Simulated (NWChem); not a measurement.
Molecule: C3H3Br; SMILES C=C=CBr

```xyz
7

C      0.4338     2.8918     0.0000
C     -0.1870     1.7305     0.0000
C     -0.8109     0.5746     0.0000
Br     0.1110    -1.0986     0.0000
H      0.7037     3.4000    -0.9425
H      0.7037     3.4000     0.9425
H     -1.9065     0.4679     0.0000
```
Atoms are numbered in this order, from 1.

Results from NWChem. Pople sets run with spherical d functions. Geometry: optimised at PBE-D3(BJ)/def2-SVP. Vertical excitations in the gas phase; the lowest state need not have the same character in each row.

Problem. Among these, which level gives the highest value of “lowest excitation, singlet (eV)”?
(A) PBE/6-31G*, TDA
(B) Hartree-Fock/6-31G*, CIS
(C) BHandHLYP/6-31G*, TDA
(D) B3LYP/6-31G*, TDA

Solution. B, Hartree-Fock/6-31G*, CIS. Values: PBE/6-31G*, TDA 4.26; B3LYP/6-31G*, TDA 4.48; BHandHLYP/6-31G*, TDA 4.80; Hartree-Fock/6-31G*, CIS 5.29
